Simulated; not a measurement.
# C2H9BOSi2: molecular dynamics

Purpose: to follow the molecule's vibrations and see whether its bonds hold. The start is relaxed first. Runs: 329 steps of 0.5 fs under a Langevin thermostat at 200 K; 400 steps of 0.5 fs at constant energy, with velocities drawn for 50 K. SMILES of the start: C[SiH2][SiH]1OB1C.

All numbers below are computed with an electronic-structure code (RKS PBE0-D4/STO-3G).

### 1 The structure to begin with

Bond lengths (14 of 15 bonds, heavy atoms first): C1–Si2 1.811 Å, Si2–Si3 2.226 Å, Si3–O4 1.760 Å, Si3–B5 2.000 Å, O4–B5 1.524 Å, B5–C6 1.586 Å, C1–H7 1.120 Å, C1–H8 1.141 Å, C1–H9 1.092 Å, Si2–H10 1.474 Å, Si2–H11 1.482 Å, Si3–H12 1.483 Å, C6–H13 1.113 Å, C6–H14 1.138 Å. Angles (14 of 28 angles, heavy atoms first): C1–Si2–Si3 108.1°, Si2–Si3–O4 108.8°, Si2–Si3–B5 116.2°, O4–Si3–B5 47.3°, Si3–O4–B5 74.6°, Si3–B5–O4 58.1°, Si3–B5–C6 139.3°, O4–B5–C6 146.6°, C1–Si2–H10 111.0°, C1–Si2–H11 109.0°, Si3–Si2–H10 109.8°, Si3–Si2–H11 110.9°, Si2–C1–H7 111.4°, Si2–C1–H8 111.6°.

As a file:

```xyz
15

C    -0.8741    1.2792    1.0623
Si   -0.3734   -0.2399    1.9107
Si    0.5514   -1.5989    0.4096
O     2.0086   -0.8395   -0.2220
B     0.9982   -0.7856   -1.3621
C     0.3144    0.1029   -2.4834
H    -1.6302    1.0711    0.2631
H    -1.3554    2.0228    1.7810
H    -0.0407    1.8407    0.6340
H    -1.5316   -0.9025    2.5365
H     0.5937    0.1009    2.9813
H     0.9269   -2.9924    0.7520
H     0.3965   -0.3926   -3.4761
H    -0.7931    0.2088   -2.2456
H     0.7868    1.0742   -2.5121
```

### 2 Preparing the start

input.yaml reads:

```yaml
crystal:
  periodic: [false, false, false]
  atoms:
    - { symbol: C, position_ang: [-0.8741, 1.2792, 1.0623] }
    - { symbol: Si, position_ang: [-0.3734, -0.2399, 1.9107] }
    - { symbol: Si, position_ang: [0.5514, -1.5989, 0.4096] }
    - { symbol: O, position_ang: [2.0086, -0.8395, -0.222] }
    - { symbol: B, position_ang: [0.9982, -0.7856, -1.3621] }
    - { symbol: C, position_ang: [0.3144, 0.1029, -2.4834] }
    - { symbol: H, position_ang: [-1.6302, 1.0711, 0.2631] }
    - { symbol: H, position_ang: [-1.3554, 2.0228, 1.781] }
    - { symbol: H, position_ang: [-0.0407, 1.8407, 0.634] }
    - { symbol: H, position_ang: [-1.5316, -0.9025, 2.5365] }
    - { symbol: H, position_ang: [0.5937, 0.1009, 2.9813] }
    - { symbol: H, position_ang: [0.9269, -2.9924, 0.752] }
    - { symbol: H, position_ang: [0.3965, -0.3926, -3.4761] }
    - { symbol: H, position_ang: [-0.7931, 0.2088, -2.2456] }
    - { symbol: H, position_ang: [0.7868, 1.0742, -2.5121] }
basis:
  gaussian: { orbitals: STO-3G }
hamiltonian:
  xc: pbe0
  dispersion: d4
relax:
  f_tol: 0.02
  max_steps: 40
scf:
  lower_state_search: "off"
output:
  orbitals: {}
```

Command:

```
> dft run input.yaml --threads 1 --pin off --max-ram 2048MiB --backend cpu --events-out ev --progress --plain --runs-dir out
```

What it wrote, cut to the lines that bear on the results:

```text
Warning: RAYON_NUM_THREADS=1 ignored (pool sized by the plan → 1); use --threads N
[...]
Functional definition: PBE0
[...]
659 factors; integrals over basis functions are off by at most 2.0e-5 eV
[...]
mean field -20442.88734072 eV, -751.2622530846 hartree, gradient 2.9e-6 eV, S^2 0.000000; 0 other end points of the search recorded, 0 dependent functions left out
[...]
reference -20442.88736156 eV, -751.2622538506 hartree; 31, 31 occupied and 16, 16 virtual orbitals, 659 factors
relax step   1: F+E_penalty+E_count = -20443.19801335 eV  Δ(F+E_penalty+E_count) = +0.000e0 eV  max|allowed force component| = 6.901e0 eV/Å  Δτ_max = 0.0000 Å  (15 SCF iters, accepted)
[...]
relax step   3: F+E_penalty+E_count = -20444.63430895 eV  Δ(F+E_penalty+E_count) = -2.234e-1 eV  max|allowed force component| = 8.029e-1 eV/Å  Δτ_max = 0.1933 Å  (18 SCF iters, accepted)
[...]
relax step   5: F+E_penalty+E_count = -20444.73139934 eV  Δ(F+E_penalty+E_count) = -3.319e-2 eV  max|allowed force component| = 3.295e-1 eV/Å  Δτ_max = 0.1950 Å  (18 SCF iters, accepted)
[...]
relax step   7: F+E_penalty+E_count = -20444.76238033 eV  Δ(F+E_penalty+E_count) = -8.009e-3 eV  max|allowed force component| = 1.447e-1 eV/Å  Δτ_max = 0.0556 Å  (18 SCF iters, accepted)
[...]
relax step   9: F+E_penalty+E_count = -20444.76458446 eV  Δ(F+E_penalty+E_count) = -1.341e-3 eV  max|allowed force component| = 5.317e-2 eV/Å  Δτ_max = 0.0259 Å  (18 SCF iters, accepted)
[...]
relax step  10: F+E_penalty+E_count = -20444.76499982 eV  Δ(F+E_penalty+E_count) = -4.154e-4 eV  max|allowed force component| = 6.528e-2 eV/Å  Δτ_max = 0.0269 Å  (17 SCF iters, accepted)
[...]
659 factors; integrals over basis functions are off by at most 2.7e-5 eV
```

### 3 The log goes on: start relaxed

The log, continued:

```text
mean field -20444.47398537 eV, -751.3205612000 hartree, gradient 2.6e-6 eV, S^2 0.000000; 0 other end points of the search recorded, 0 dependent functions left out
the calculation of the forces begins
reference -20444.47400758 eV, -751.3205620162 hartree; 31, 31 occupied and 16, 16 virtual orbitals, 659 factors
relax step  11: F+E_penalty+E_count = -20444.76541875 eV  Δ(F+E_penalty+E_count) = -4.189e-4 eV  max|allowed force component| = 5.967e-2 eV/Å  Δτ_max = 0.0180 Å  (18 SCF iters, accepted)
these checks for a lower state are left out or cut short: stability, starts, cluster_reference, orbital_swaps, neighbouring_geometries, increment
659 factors; integrals over basis functions are off by at most 2.6e-5 eV
mean field -20444.47453406 eV, -751.3205813642 hartree, gradient 1.9e-6 eV, S^2 0.000000; 0 other end points of the search recorded, 0 dependent functions left out
the calculation of the forces begins
reference -20444.47455632 eV, -751.3205821821 hartree; 31, 31 occupied and 16, 16 virtual orbitals, 659 factors
relax step  12: F+E_penalty+E_count = -20444.76594190 eV  Δ(F+E_penalty+E_count) = -5.231e-4 eV  max|allowed force component| = 5.060e-2 eV/Å  Δτ_max = 0.0428 Å  (18 SCF iters, accepted)
these checks for a lower state are left out or cut short: stability, starts, cluster_reference, orbital_swaps, neighbouring_geometries, increment
659 factors; integrals over basis functions are off by at most 2.6e-5 eV
mean field evaluation 96: about -20444.5364 eV, gradient 1.2e0 eV
mean field -20444.47475941 eV, -751.3205896455 hartree, gradient 2.0e-6 eV, S^2 0.000000; 0 other end points of the search recorded, 0 dependent functions left out
the calculation of the forces begins
reference -20444.47478169 eV, -751.3205904645 hartree; 31, 31 occupied and 16, 16 virtual orbitals, 659 factors
relax step  13: F+E_penalty+E_count = -20444.76623569 eV  Δ(F+E_penalty+E_count) = -2.938e-4 eV  max|allowed force component| = 7.897e-2 eV/Å  Δτ_max = 0.0390 Å  (18 SCF iters, accepted)
these checks for a lower state are left out or cut short: stability, starts, cluster_reference, orbital_swaps, neighbouring_geometries, increment
659 factors; integrals over basis functions are off by at most 2.6e-5 eV
mean field -20444.47479933 eV, -751.3205911127 hartree, gradient 2.6e-6 eV, S^2 0.000000; 0 other end points of the search recorded, 0 dependent functions left out
the calculation of the forces begins
reference -20444.47482162 eV, -751.3205919317 hartree; 31, 31 occupied and 16, 16 virtual orbitals, 659 factors
relax step  14: F+E_penalty+E_count = -20444.76652249 eV  Δ(F+E_penalty+E_count) = -2.868e-4 eV  max|allowed force component| = 9.111e-2 eV/Å  Δτ_max = 0.0278 Å  (18 SCF iters, accepted)
these checks for a lower state are left out or cut short: stability, starts, cluster_reference, orbital_swaps, neighbouring_geometries, increment
659 factors; integrals over basis functions are off by at most 2.5e-5 eV
mean field -20444.47498851 eV, -751.3205980651 hartree, gradient 2.5e-6 eV, S^2 0.000000; 0 other end points of the search recorded, 0 dependent functions left out
the calculation of the forces begins
reference -20444.47501079 eV, -751.3205988838 hartree; 31, 31 occupied and 16, 16 virtual orbitals, 659 factors
relax step  15: F+E_penalty+E_count = -20444.76686218 eV  Δ(F+E_penalty+E_count) = -3.397e-4 eV  max|allowed force component| = 6.390e-2 eV/Å  Δτ_max = 0.0158 Å  (18 SCF iters, accepted)
these checks for a lower state are left out or cut short: stability, starts, cluster_reference, orbital_swaps, neighbouring_geometries, increment
659 factors; integrals over basis functions are off by at most 2.5e-5 eV
mean field -20444.47495383 eV, -751.3205967902 hartree, gradient 2.5e-6 eV, S^2 0.000000; 0 other end points of the search recorded, 0 dependent functions left out
the calculation of the forces begins
reference -20444.47497609 eV, -751.3205976084 hartree; 31, 31 occupied and 16, 16 virtual orbitals, 659 factors
relax step  16: F+E_penalty+E_count = -20444.76710387 eV  Δ(F+E_penalty+E_count) = -2.417e-4 eV  max|allowed force component| = 3.928e-2 eV/Å  Δτ_max = 0.0212 Å  (18 SCF iters, accepted)
these checks for a lower state are left out or cut short: stability, starts, cluster_reference, orbital_swaps, neighbouring_geometries, increment
659 factors; integrals over basis functions are off by at most 2.5e-5 eV
mean field evaluation 128: about -20444.4749 eV, gradient 3.5e-4 eV
mean field -20444.47488095 eV, -751.3205941121 hartree, gradient 2.4e-6 eV, S^2 0.000000; 0 other end points of the search recorded, 0 dependent functions left out
the calculation of the forces begins
reference -20444.47490319 eV, -751.3205949296 hartree; 31, 31 occupied and 16, 16 virtual orbitals, 659 factors
relax step  17: F+E_penalty+E_count = -20444.76723025 eV  Δ(F+E_penalty+E_count) = -1.264e-4 eV  max|allowed force component| = 2.890e-2 eV/Å  Δτ_max = 0.0221 Å  (18 SCF iters, accepted)
these checks for a lower state are left out or cut short: stability, starts, cluster_reference, orbital_swaps, neighbouring_geometries, increment
659 factors; integrals over basis functions are off by at most 2.4e-5 eV
mean field -20444.47486269 eV, -751.3205934410 hartree, gradient 2.5e-6 eV, S^2 0.000000; 0 other end points of the search recorded, 0 dependent functions left out
the calculation of the forces begins
reference -20444.47488491 eV, -751.3205942578 hartree; 31, 31 occupied and 16, 16 virtual orbitals, 659 factors
relax step  18: F+E_penalty+E_count = -20444.76731271 eV  Δ(F+E_penalty+E_count) = -8.246e-5 eV  max|allowed force component| = 1.653e-2 eV/Å  Δτ_max = 0.0168 Å  (18 SCF iters, accepted)
Total energy: -20444.76733493 eV, -751.3313415977 hartree
Atom 0 at    -1.015054     1.434246     1.598528 Å, force     0.003853    -0.006909     0.000777 eV/Å
Atom 1 at    -0.442097    -0.291099     2.046283 Å, force    -0.001968     0.001869     0.000467 eV/Å
Atom 2 at     0.457613    -1.334294     0.271010 Å, force     0.013025     0.012295    -0.016528 eV/Å
Atom 3 at     1.718211    -0.279117    -0.502522 Å, force    -0.007120    -0.006858     0.009932 eV/Å
Atom 4 at     0.767171    -0.569147    -1.406807 Å, force    -0.002844    -0.005587     0.010484 eV/Å
Atom 5 at     0.514552    -0.208704    -2.904751 Å, force    -0.008331     0.003429    -0.014437 eV/Å
Atom 6 at    -1.777227     1.409924     0.813875 Å, force     0.001062     0.000481     0.001509 eV/Å
Atom 7 at    -1.446903     1.942698     2.465924 Å, force     0.000366    -0.000024    -0.000415 eV/Å
Atom 8 at    -0.183778     2.045962     1.234922 Å, force    -0.002029     0.000776     0.000987 eV/Å
Atom 9 at    -1.571113    -1.055118     2.526778 Å, force    -0.000203     0.000291    -0.000663 eV/Å
Atom 10 at     0.506923    -0.205851     3.134304 Å, force    -0.000787     0.000950     0.000062 eV/Å
Atom 11 at     1.131120    -2.570766     0.617046 Å, force    -0.002374     0.002143     0.002117 eV/Å
Atom 12 at     0.472552    -1.115024    -3.523718 Å, force     0.000982     0.002684     0.004112 eV/Å
Atom 13 at    -0.450195     0.301919    -3.027378 Å, force     0.008480    -0.003463     0.002422 eV/Å
Atom 14 at     1.296225     0.443571    -3.314294 Å, force    -0.002114    -0.002075    -0.000827 eV/Å
Dipole moment:    -0.200733    -0.074722     0.061851 e Å
Checks for a lower state left out: stability, starts, cluster_reference, orbital_swaps, neighbouring_geometries, increment
```

It took 37 s on 1 thread of Intel Xeon 6975P-C (Granite Rapids), shared host; peak memory 0.17 GiB.

Relaxation path:

| step | energy from step 1 (eV) | largest force component (eV/Å) |
| --- | --- | --- |
| 1 | 0.0000 | 6.9011 |
| 2 | -1.2129 | 2.1017 |
| 3 | -1.4363 | 0.8029 |
| 4 | -1.5002 | 0.6123 |
| 5 | -1.5334 | 0.3295 |
| 6 | -1.5564 | 0.2329 |
| 7 | -1.5644 | 0.1447 |
| 8 | -1.5652 | 0.1841 |
| 9 | -1.5666 | 0.0532 |
| 10 | -1.5670 | 0.0653 |
| 11 | -1.5674 | 0.0597 |
| 12 | -1.5679 | 0.0506 |
| 13 | -1.5682 | 0.0790 |
| 14 | -1.5685 | 0.0911 |
| 15 | -1.5688 | 0.0639 |
| 16 | -1.5691 | 0.0393 |
| 17 | -1.5692 | 0.0289 |
| 18 | -1.5693 | 0.0165 |

Step 1 is the start.

After: Bond lengths (14 of 15 bonds, heavy atoms first): C1–Si2 1.872 Å, Si2–Si3 2.247 Å, Si3–O4 1.817 Å, Si3–B5 1.870 Å, O4–B5 1.344 Å, B5–C6 1.561 Å, C1–H7 1.094 Å, C1–H8 1.094 Å, C1–H9 1.094 Å, Si2–H10 1.445 Å, Si2–H11 1.446 Å, Si3–H12 1.450 Å, C6–H13 1.098 Å, C6–H14 1.098 Å. Angles (14 of 28 angles, heavy atoms first): C1–Si2–Si3 111.2°, Si2–Si3–O4 110.2°, Si2–Si3–B5 125.8°, O4–Si3–B5 42.7°, Si3–O4–B5 70.7°, Si3–B5–O4 66.5°, Si3–B5–C6 158.2°, O4–B5–C6 135.3°, C1–Si2–H10 109.1°, C1–Si2–H11 109.0°, Si3–Si2–H10 109.3°, Si3–Si2–H11 111.0°, Si2–C1–H7 111.4°, Si2–C1–H8 111.1°.

### 4 Run 1

329 steps of 0.5 fs under a Langevin thermostat at 200 K, from the relaxed start. H is given a mass of 3.016 u.

input.yaml reads:

```yaml
crystal:
  periodic: [false, false, false]
  atoms:
    - { symbol: C, position_ang: [-1.015054, 1.434246, 1.598528] }
    - { symbol: Si, position_ang: [-0.442097, -0.291099, 2.046283] }
    - { symbol: Si, position_ang: [0.457613, -1.334294, 0.27101] }
    - { symbol: O, position_ang: [1.718211, -0.279117, -0.502522] }
    - { symbol: B, position_ang: [0.767171, -0.569147, -1.406807] }
    - { symbol: C, position_ang: [0.514552, -0.208704, -2.904751] }
    - { symbol: H, position_ang: [-1.777227, 1.409924, 0.813875] }
    - { symbol: H, position_ang: [-1.446903, 1.942698, 2.465924] }
    - { symbol: H, position_ang: [-0.183778, 2.045962, 1.234922] }
    - { symbol: H, position_ang: [-1.571113, -1.055118, 2.526778] }
    - { symbol: H, position_ang: [0.506923, -0.205851, 3.134304] }
    - { symbol: H, position_ang: [1.13112, -2.570766, 0.617046] }
    - { symbol: H, position_ang: [0.472552, -1.115024, -3.523718] }
    - { symbol: H, position_ang: [-0.450195, 0.301919, -3.027378] }
    - { symbol: H, position_ang: [1.296225, 0.443571, -3.314294] }
basis:
  gaussian: { orbitals: STO-3G }
hamiltonian:
  xc: pbe0
  dispersion: d4
md:
  timestep: 0.5
  n_steps: 329
  ensemble: nvt_langevin
  temperature: 200.0
  initial_velocities: maxwell_boltzmann
  seed: 839571
  friction: 0.001
  masses: [{ species: H, mass: 3.016 }]
scf:
  lower_state_search: "off"
```

Command:

```
> dft run input.yaml --threads 1 --pin off --max-ram 2048MiB --backend cpu --events-out ev --progress --plain --runs-dir out
```

What it wrote, cut to the lines that bear on the results:

```text
Warning: RAYON_NUM_THREADS=1 ignored (pool sized by the plan → 1); use --threads N
[...]
Functional definition: PBE0
[...]
654 factors; integrals over basis functions are off by at most 1.8e-5 eV
[...]
mean field -20444.47487611 eV, -751.3205939344 hartree, gradient 6.6e-6 eV, S^2 0.000000; 0 other end points of the search recorded, 0 dependent functions left out
[...]
reference -20444.47489833 eV, -751.3205947507 hartree; 31, 31 occupied and 16, 16 virtual orbitals, 654 factors
md step     0: t =     0.00 fs  T =   186.7 K  F+E_penalty+E_count = -20444.76732616 eV  E_kin = 0.361928 eV  (14 SCF iters)
[...]
md step    24: t =    12.00 fs  T =   101.9 K  F+E_penalty+E_count = -20444.61062986 eV  E_kin = 0.197526 eV  (13 SCF iters)
[...]
md step    48: t =    24.00 fs  T =    98.1 K  F+E_penalty+E_count = -20444.59799349 eV  E_kin = 0.190146 eV  (13 SCF iters)
[...]
md step    72: t =    36.00 fs  T =   104.8 K  F+E_penalty+E_count = -20444.60434029 eV  E_kin = 0.203250 eV  (13 SCF iters)
[...]
md step    95: t =    47.50 fs  T =   107.5 K  F+E_penalty+E_count = -20444.60126902 eV  E_kin = 0.208340 eV  (13 SCF iters)
md step    96: t =    48.00 fs  T =   104.1 K  F+E_penalty+E_count = -20444.59843687 eV  E_kin = 0.201745 eV  (13 SCF iters)
```

### 5 The output, continued: dynamics from the start

The log, continued, cut to the lines that bear on the results:

```text
md step    97: t =    48.50 fs  T =   104.9 K  F+E_penalty+E_count = -20444.59923738 eV  E_kin = 0.203381 eV  (13 SCF iters)
[...]
md step   129: t =    64.50 fs  T =   101.4 K  F+E_penalty+E_count = -20444.59678985 eV  E_kin = 0.196573 eV  (13 SCF iters)
[...]
md step   161: t =    80.50 fs  T =   111.6 K  F+E_penalty+E_count = -20444.60060114 eV  E_kin = 0.216303 eV  (13 SCF iters)
[...]
md step   193: t =    96.50 fs  T =   114.5 K  F+E_penalty+E_count = -20444.59610994 eV  E_kin = 0.222006 eV  (13 SCF iters)
[...]
md step   225: t =   112.50 fs  T =   130.0 K  F+E_penalty+E_count = -20444.64477673 eV  E_kin = 0.252036 eV  (13 SCF iters)
md step   226: t =   113.00 fs  T =   128.1 K  F+E_penalty+E_count = -20444.63902133 eV  E_kin = 0.248359 eV  (13 SCF iters)
md step   227: t =   113.50 fs  T =   123.8 K  F+E_penalty+E_count = -20444.63009824 eV  E_kin = 0.240043 eV  (13 SCF iters)
```

### 6 The log goes on: dynamics from the start

The log, continued, cut to the lines that bear on the results:

```text
md step   228: t =   114.00 fs  T =   119.2 K  F+E_penalty+E_count = -20444.61969813 eV  E_kin = 0.231143 eV  (13 SCF iters)
[...]
md step   253: t =   126.50 fs  T =    95.1 K  F+E_penalty+E_count = -20444.57338244 eV  E_kin = 0.184306 eV  (13 SCF iters)
[...]
md step   278: t =   139.00 fs  T =    73.3 K  F+E_penalty+E_count = -20444.53055617 eV  E_kin = 0.142193 eV  (14 SCF iters)
[...]
md step   303: t =   151.50 fs  T =   111.2 K  F+E_penalty+E_count = -20444.60215393 eV  E_kin = 0.215520 eV  (13 SCF iters)
[...]
md step   328: t =   164.00 fs  T =   120.2 K  F+E_penalty+E_count = -20444.63187115 eV  E_kin = 0.233022 eV  (13 SCF iters)
[...]
md step   329: t =   164.50 fs  T =   117.6 K  F+E_penalty+E_count = -20444.62410831 eV  E_kin = 0.228035 eV  (13 SCF iters)
Total energy: -20444.62413053 eV, -751.3260789330 hartree
[...]
Atom 7 at    -1.689559     1.653391     2.367093 Å, force     0.179464    -0.169242    -0.262369 eV/Å
Atom 8 at    -0.092238     2.159568     1.847173 Å, force     0.484374     0.133284     0.090409 eV/Å
Atom 9 at    -1.420458    -1.152933     2.369353 Å, force     0.452744     0.122717     0.096670 eV/Å
Atom 10 at     0.715455    -0.420500     3.126836 Å, force    -0.043058     0.041282     0.352171 eV/Å
Atom 11 at     1.804565    -2.139100     0.460528 Å, force    -0.159174    -0.029044     0.090507 eV/Å
Atom 12 at    -0.812492    -1.070986    -3.234086 Å, force     0.714818     0.360056     0.326687 eV/Å
Atom 13 at    -0.501643     0.666998    -3.003489 Å, force     0.056431    -0.101380    -0.134558 eV/Å
Atom 14 at     0.799815    -0.348709    -3.621677 Å, force     0.008501    -0.088686    -0.390824 eV/Å
Dipole moment:    -0.143320    -0.102203     0.110006 e Å
Checks for a lower state left out: stability, starts, cluster_reference, orbital_swaps, neighbouring_geometries, increment
```

Run time: 10 min. Hardware: 1 thread of Intel Xeon 6975P-C (Granite Rapids), shared host; peak memory 0.13 GiB.

### 7 Frames and traces

The trajectory, every 13 steps (energies from step 0):

| time (fs) | T (K) | potential energy change (meV/atom) |
| --- | --- | --- |
| 0.0 | 187 | 0.0 |
| 6.5 | 115 | 9.0 |
| 13.0 | 112 | 9.5 |
| 19.5 | 114 | 9.2 |
| 26.0 | 80 | 13.4 |
| 32.5 | 122 | 9.0 |
| 39.0 | 113 | 9.8 |
| 45.5 | 118 | 9.6 |
| 52.0 | 121 | 8.6 |
| 58.5 | 92 | 12.1 |
| 65.0 | 106 | 10.9 |
| 71.5 | 102 | 11.3 |
| 78.0 | 82 | 14.5 |
| 84.5 | 100 | 12.8 |
| 91.0 | 101 | 12.6 |
| 97.5 | 116 | 11.0 |
| 104.0 | 114 | 11.2 |
| 110.5 | 119 | 9.5 |
| 117.0 | 104 | 11.8 |
| 123.5 | 88 | 13.6 |
| 130.0 | 95 | 12.9 |
| 136.5 | 78 | 15.1 |
| 143.0 | 103 | 11.9 |
| 149.5 | 116 | 10.1 |
| 156.0 | 113 | 10.5 |
| 162.5 | 118 | 9.2 |
| 164.5 | 118 | 9.5 |

time (fs), T (K) and a bar:
```
      0.0        187 ##############################
      7.0        120 #############
     14.5        127 ###############
     21.5        118 #############
     28.5        116 ############
     36.0        105 #########
     43.0        108 ##########
     50.0        116 ############
     57.0         69 
     64.5        101 ########
     71.5        102 ########
     78.5         85 ####
     86.0         84 ####
     93.0         95 #######
    100.0        107 ##########
    107.5         85 ####
    114.5        112 ###########
    121.5         92 ######
    128.5         96 #######
    136.0         85 ####
    143.0        103 #########
    150.0        116 ############
    157.5        108 ##########
    164.5        118 ############
```

(Part 1 of 2 ends here.)
